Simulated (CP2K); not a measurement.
# C7H6O (benzaldehyde) at GFN0-xTB

What is the energy difference between two shapes of C7H6O (benzaldehyde) at GFN0-xTB? 

The results are computed with CP2K 2026.2.

2 further runs of the same task are left out: 1 that didn't finish, 1 set aside as unsound or not needed.

## 1. Starting point

The species is C7H6O (14 atoms), meant as a singlet with charge 0. As SMILES, `O=Cc1ccccc1`. The shape is that of a GFN2-xTB optimisation. This is one conformer, not always the lowest.

Bond lengths: O1–C2 1.205 Å, C2–C3 1.467 Å, C3–C4 1.394 Å, C4–C5 1.382 Å, C5–C6 1.387 Å, C6–C7 1.387 Å, C3–C8 1.396 Å, C7–C8 1.381 Å, C2–H9 1.109 Å, C4–H10 1.081 Å, C5–H11 1.080 Å, C6–H12 1.080 Å, C7–H13 1.080 Å, C8–H14 1.080 Å. Some angles: O1–C2–C3 125.5°, C2–C3–C4 120.5°, C2–C3–C8 119.9°, C4–C3–C8 119.6°, C3–C4–C5 120.1°, C4–C5–C6 120.0°, C5–C6–C7 120.3°, C6–C7–C8 119.9°, C3–C8–C7 120.2°, O1–C2–H9 120.9°.

## 2. The energy at GFN0-xTB

Contents of job.inp:

```
&GLOBAL
 PROJECT_NAME job
 RUN_TYPE ENERGY
 PRINT_LEVEL MEDIUM
&END

&FORCE_EVAL
 METHOD Quickstep
 &DFT
  ! Quickstep
  &QS
   METHOD XTB
   EPS_DEFAULT 1.0E-10
   &XTB
    GFN_TYPE 0
    CHECK_ATOMIC_CHARGES F
   &END
  &END
  ! cluster boundary conditions
  &POISSON
   PERIODIC NONE
   POISSON_SOLVER ANALYTIC
  &END
  &SCF
   SCF_GUESS ATOMIC
   EPS_SCF 1.0E-06
   MAX_SCF 150
   ADDED_MOS 2
   &DIAGONALIZATION
    ALGORITHM STANDARD
   &END
   &MIXING
    METHOD DIRECT_P_MIXING
    ALPHA 0.4
   &END
   &SMEAR ON
    METHOD FERMI_DIRAC
    ELECTRONIC_TEMPERATURE [K] 300
   &END
  &END
  ! extra output
  &PRINT
   &MOMENTS
    PERIODIC F
    REFERENCE COM
    MAX_MOMENT 1
   &END
   &MO ON
    ENERGIES T
    OCCUPATION_NUMBERS T
    NDIGITS 6
    &EACH
     QS_SCF 0
    &END
    ADD_LAST NUMERIC
   &END
   &HIRSHFELD OFF
   &END
  &END
 &END
 ! structure
 &SUBSYS
  &CELL
   ABC 15.3 16.7 16.8
   PERIODIC NONE
  &END
  &COORD
   O      8.970145     6.504205    10.712245
   C      8.832855     7.624805    10.292255
   C      8.049185     8.000545     9.110015
   C      7.972715     9.332395     8.704675
   C      7.233485     9.674985     7.588715
   C      6.564945     8.694155     6.871545
   C      6.634835     7.367045     7.268805
   C      7.373645     7.019405     8.382125
   H      9.313285     8.486555    10.799485
   H      8.495585    10.092625     9.267655
   H      7.174445    10.706695     7.275395
   H      5.986715     8.965445     6.000515
   H      6.113345     6.606995     6.706155
   H      7.446045     5.993305     8.711055
  &END
 &END
&END
```

Launch:

```sh
$ OMP_NUM_THREADS=1 cp2k.psmp -i job.inp > job.out 2>&1
```

The log of the run:

```text
CP2K| version string:                                       CP2K version 2026.2
[...]
 GLOBAL| Method name                                                        CP2K
[...]
 GLOBAL| Run type                                                         ENERGY
[...]
                             - Atoms:                                         14
[...]
                             - Spherical basis functions:                     44
[...]
 Number of electrons:                                                         40
[...]
  Fermi energy:                                                -0.33992936170183
[...]
 TB_DIPOLE| Moment [Debye]         -0.75807421       1.90033548      -1.45594517
 TB_DIPOLE| Derivative [a.u.]       0.00000000       0.00000000       0.00000000
[...]
 ENERGY| Total FORCE_EVAL ( QS ) energy [hartree]            -21.320456837939748
[...]
```

Run time: 0.24 s. Hardware: 1 thread of Arm Neoverse V1, shared host.

## 3. The distorted shape, same level

Contents of qs.inp:

```
&FORCE_EVAL
  METHOD Quickstep
  &DFT
    # Quickstep
    &QS
      METHOD XTB
      EPS_DEFAULT 1.0E-10
      &XTB
        GFN_TYPE 0
        CHECK_ATOMIC_CHARGES F
      &END XTB
    &END QS
    &POISSON
      PERIODIC NONE
      POISSON_SOLVER ANALYTIC
    &END POISSON
    &SCF
      SCF_GUESS ATOMIC
      EPS_SCF 1.0E-06
      MAX_SCF 150
      ADDED_MOS 2
      &DIAGONALIZATION
        ALGORITHM STANDARD
      &END DIAGONALIZATION
      &MIXING
        METHOD DIRECT_P_MIXING
        ALPHA 0.4
      &END MIXING
      &SMEAR ON
        METHOD FERMI_DIRAC
        ELECTRONIC_TEMPERATURE [K] 300
      &END SMEAR
    &END SCF
    # extra output
    &PRINT
      &MOMENTS
        PERIODIC F
        REFERENCE COM
        MAX_MOMENT 1
      &END MOMENTS
      &MO ON
        ENERGIES T
        OCCUPATION_NUMBERS T
        NDIGITS 6
        &EACH
          QS_SCF 0
        &END EACH
        ADD_LAST NUMERIC
      &END MO
      &HIRSHFELD OFF
      &END HIRSHFELD
    &END PRINT
  &END DFT
  # structure
  &SUBSYS
    &CELL
      ABC 15.3 16.6 16.8
      PERIODIC NONE
    &END CELL
    &COORD
      O      9.039202     6.511673    10.714324
      C      8.883188     7.572415    10.348850
      C      8.084975     8.014360     9.143542
      C      8.099715     9.409284     8.621386
      C      7.397517     9.581944     7.601856
      C      6.580153     8.582258     6.786064
      C      6.559516     7.380804     7.247555
      C      7.405745     6.973759     8.428392
      H      9.292962     8.377372    10.780966
      H      8.577899    10.034893     9.267508
      H      7.263467    10.583019     7.310796
      H      6.007038     8.920778     6.019034
      H      6.137801     6.533196     6.660976
      H      7.558138     6.016982     8.686494
    &END COORD
  &END SUBSYS
&END FORCE_EVAL

&GLOBAL
  PROJECT_NAME qs
  RUN_TYPE ENERGY
  PRINT_LEVEL MEDIUM
&END GLOBAL
```

Launch:

```sh
$ OMP_NUM_THREADS=1 cp2k.psmp qs.inp > qs.out
```

The log of the run:

```text
CP2K| version string:                                       CP2K version 2026.2
[...]
 GLOBAL| Method name                                                        CP2K
[...]
 GLOBAL| Run type                                                         ENERGY
[...]
                             - Atoms:                                         14
[...]
                             - Spherical basis functions:                     44
[...]
 Number of electrons:                                                         40
[...]
  Fermi energy:                                                -0.33815585643258
[...]
 TB_DIPOLE| Moment [Debye]         -0.32996391       1.56678870      -0.77292817
 TB_DIPOLE| Derivative [a.u.]       0.00000000       0.00000000       0.00000000
[...]
 ENERGY| Total FORCE_EVAL ( QS ) energy [hartree]            -21.240387341288688
[...]
```

Wall time 0.24 s (1 thread of Arm Neoverse V1, shared host).

## 4. Summary of results

Level: GFN0-xTB.

```
                                                  quantity          value
                                 first shape: total energy   -21.32046 Eh
    first shape: dipole moment (from atomic charges alone)         2.51 D
                                  first shape: HOMO energy      -10.99 eV
                                  first shape: LUMO energy       -8.37 eV
                                first shape: HOMO–LUMO gap        2.62 eV
                            first shape: dispersion energy  -13.37 kJ/mol
                             distorted shape: total energy   -21.24039 Eh
distorted shape: dipole moment (from atomic charges alone)         1.78 D
                              distorted shape: HOMO energy      -10.70 eV
                              distorted shape: LUMO energy       -8.32 eV
                            distorted shape: HOMO–LUMO gap        2.38 eV
                        distorted shape: dispersion energy  -13.32 kJ/mol
                    energy change with the atoms displaced       2.179 eV
```

**Reading.** With the atoms displaced the energy rises by 2.18 eV (210 kJ/mol). The first shape isn't relaxed at this level, so the change isn't measured from a minimum. The dipole (first shape) comes from point charges on the atoms alone, without atomic dipoles, so it is partial. The dipole (distorted shape) comes from point charges on the atoms alone, without atomic dipoles, so it is partial.
